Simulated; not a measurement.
# C6H10O (cyclohexanone): revPBE/6-31G(d) (spherical functions)

Aim: the electronic atomisation energy of C6H10O (cyclohexanone) at revPBE/6-31G* (spherical functions), from 4 runs. 

The calculation is run with an electronic-structure code.

33 further runs of the same task are left out: 33 set aside as unsound or not needed. Runs told in other sessions of the task aren't counted.

## Step 1: Starting point

The species is C6H10O (17 atoms), meant as a singlet with charge 0. As SMILES, `O=C1CCCCC1`. The shape is that of a PBE0-D4/def2-TZVP optimisation. This is one conformer, not always the lowest.

Some bond lengths: O1–C2 1.206 Å, C2–C3 1.509 Å, C3–C4 1.529 Å, C4–C5 1.521 Å, C5–C6 1.521 Å, C2–C7 1.509 Å, C6–C7 1.529 Å, C3–H8 1.091 Å, C3–H9 1.098 Å, C4–H10 1.093 Å, C4–H11 1.096 Å, C5–H12 1.094 Å, C5–H13 1.097 Å, C6–H14 1.093 Å, C6–H15 1.096 Å, C7–H16 1.091 Å. Some angles: O1–C2–C3 122.5°, O1–C2–C7 122.5°, C3–C2–C7 115.1°, C2–C3–C4 111.6°, C3–C4–C5 111.5°, C4–C5–C6 111.0°, C5–C6–C7 111.5°, C2–C7–C6 111.6°, C2–C3–H8 108.6°, C2–C3–H9 107.3°.

## Step 2: A single-point energy at revPBE/6-31G(d) (spherical functions)

Input file input.yaml:

```yaml
crystal:
  periodic: [false, false, false]
  atoms:
    - {symbol: O, position_ang: [-0.688980, -1.981580, 1.698320]}
    - {symbol: C, position_ang: [-0.265860, -0.999910, 1.139070]}
    - {symbol: C, position_ang: [1.078440, -0.974660, 0.452940]}
    - {symbol: C, position_ang: [0.976690, -0.415130, -0.966520]}
    - {symbol: C, position_ang: [0.269800, 0.931650, -0.985130]}
    - {symbol: C, position_ang: [-1.113500, 0.831050, -0.360470]}
    - {symbol: C, position_ang: [-1.044760, 0.291180, 1.068550]}
    - {symbol: H, position_ang: [1.498350, -1.981190, 0.472940]}
    - {symbol: H, position_ang: [1.734870, -0.324620, 1.046420]}
    - {symbol: H, position_ang: [1.976170, -0.334130, -1.402140]}
    - {symbol: H, position_ang: [0.421220, -1.123770, -1.591590]}
    - {symbol: H, position_ang: [0.193140, 1.302060, -2.011200]}
    - {symbol: H, position_ang: [0.868190, 1.665940, -0.431230]}
    - {symbol: H, position_ang: [-1.611020, 1.804580, -0.362010]}
    - {symbol: H, position_ang: [-1.736040, 0.162420, -0.966110]}
    - {symbol: H, position_ang: [-2.033920, 0.124730, 1.497130]}
    - {symbol: H, position_ang: [-0.522810, 1.021380, 1.701040]}
basis:
  gaussian:
    orbitals: 6-31G_st_-spherical.json
hamiltonian:
  xc: {name: revPBE}
accuracy: high
output:
  orbitals: {seedname: orbitals}
```

The basis set 6-31G* is read from a file made from the Basis Set Exchange's data (not shown).

Launch:

```sh
$ dft run input.yaml --threads 1 --pin off --max-ram 3480MiB --events-out events.jsonl --progress --plain --runs-dir runs
```

Output:

```text
Warning: RAYON_NUM_THREADS=1 ignored (pool sized by the plan → 1); use --threads N
Functional definition: revPBE
  name "revPBE"
  parameter kappa = 1.245
  parameter beta = 0.06672455060314922
  exchange = pbe_x(kappa = kappa, mu = beta*pi^2/3)
  correlation = pbe_c(beta = beta)
3058 factors; integrals over basis functions are off by at most 3.6e-9 eV
mean field evaluation 1: about -8417.7609 eV, gradient 7.1e1 eV
mean field evaluation 2: about -8402.3858 eV, gradient 1.1e2 eV
mean field evaluation 4: about -8429.5132 eV, gradient 1.0e1 eV
mean field evaluation 8: about -8429.6994 eV, gradient 7.1e-1 eV
mean field evaluation 16: about -8429.7006 eV, gradient 1.7e-4 eV
mean field -8429.70061727 eV, -309.7857838283 hartree, gradient 6.9e-8 eV, S^2 0.000000; 0 other end points of the search recorded, 0 dependent functions left out
reference -8429.70062044 eV, -309.7857839449 hartree; 27, 27 occupied and 91, 91 virtual orbitals, 3058 factors
Total energy: -8429.70062044 eV, -309.7857839449 hartree
```

Run time: 16 s. Hardware: 1 thread of AMD EPYC 7R43 (Zen 3), shared host; peak memory 0.45 GiB.

## Step 3: The C atom

Input file job.yaml:

```yaml
crystal:
  periodic: [false, false, false]
  atoms:
    - symbol: C
      position_ang: [0.000000, 0.000000, 0.000000]
basis:
  gaussian:
    orbitals: 6-31G_st_-spherical.json
magnetization:
  spin_polarized: true
  initial_magnetization: 2
accuracy: high
hamiltonian:
  xc: {name: revPBE}
```

The basis set 6-31G* is read from a file made from the Basis Set Exchange's data (not shown).

Run the same way, it converges to -37.83147 Eh (log not shown).

## Step 4: The H atom, same level

Input file job.yaml:

```yaml
crystal:
  periodic: [false, false, false]
  atoms:
    - {symbol: H, position_ang: [0.000000, 0.000000, 0.000000]}
basis:
  gaussian:
    orbitals: "6-31G*"
accuracy: high
total_charge: 0
hamiltonian:
  xc: {name: revPBE}
magnetization:
  spin_polarized: true
  initial_magnetization: 1
```

Launch:

```sh
$ dft run job.yaml --threads 1 --pin off --max-ram 3480MiB --events-out events.jsonl --progress --plain --runs-dir runs
```

Output, shortened:

```text
Warning: RAYON_NUM_THREADS=1 ignored (pool sized by the plan → 1); use --threads N
[... 6 set-up lines as earlier in the session ...]
3 factors; integrals over basis functions are off by at most 5.4e-10 eV
mean field evaluation 1: about -13.6592 eV, gradient 1.3e-1 eV
mean field evaluation 2: about -13.6582 eV, gradient 1.5e-1 eV
mean field evaluation 4: about -13.6584 eV, gradient 9.0e-7 eV
mean field evaluation 8: about -13.6584 eV, gradient 5.2e-10 eV
mean field -13.65837642 eV, -0.5019360756 hartree, gradient 3.5e-9 eV, S^2 0.750000; 0 other end points of the search recorded, 0 dependent functions left out
reference -13.65837845 eV, -0.5019361500 hartree; 1, 0 occupied and 1, 2 virtual orbitals, 3 factors
Total energy: -13.65837845 eV, -0.5019361500 hartree
```

Wall time 0.14 s (1 thread of AMD EPYC 7R43 (Zen 3), shared host).

## Step 5: The O atom at the same level

Input file run.yaml:

```yaml
crystal:
  periodic: [false, false, false]
  atoms:
    - {symbol: O, position_ang: [0.000000, 0.000000, 0.000000]}
basis:
  gaussian: {orbitals: 6-31G_st_-spherical.json}
magnetization: {spin_polarized: true, initial_magnetization: 2}
hamiltonian: {xc: {name: revPBE}}
accuracy: high
```

The basis set 6-31G* is read from a file made from the Basis Set Exchange's data (not shown).

Run the same way, it converges to -75.03431 Eh (log not shown).

## Step 6: Results

Level: revPBE/6-31G* (spherical functions).

| quantity | value |
| --- | --- |
| molecule: total energy | -309.78578 Eh |
| molecule: HOMO energy | -4.91 eV |
| molecule: LUMO energy | -1.03 eV |
| molecule: HOMO–LUMO gap | 3.87 eV |
| C atom: total energy | -37.83147 Eh |
| C atom: ⟨S²⟩ | 2.002 |
| H atom: total energy | -0.50194 Eh |
| H atom: ⟨S²⟩ | 0.750 |
| O atom: total energy | -75.03431 Eh |
| O atom: ⟨S²⟩ | 2.002 |
| electronic atomisation energy | 74.649 eV |

In words: Taking the molecule apart into free atoms costs 74.65 eV (7203 kJ/mol), before zero-point energy and without spin-orbit coupling.
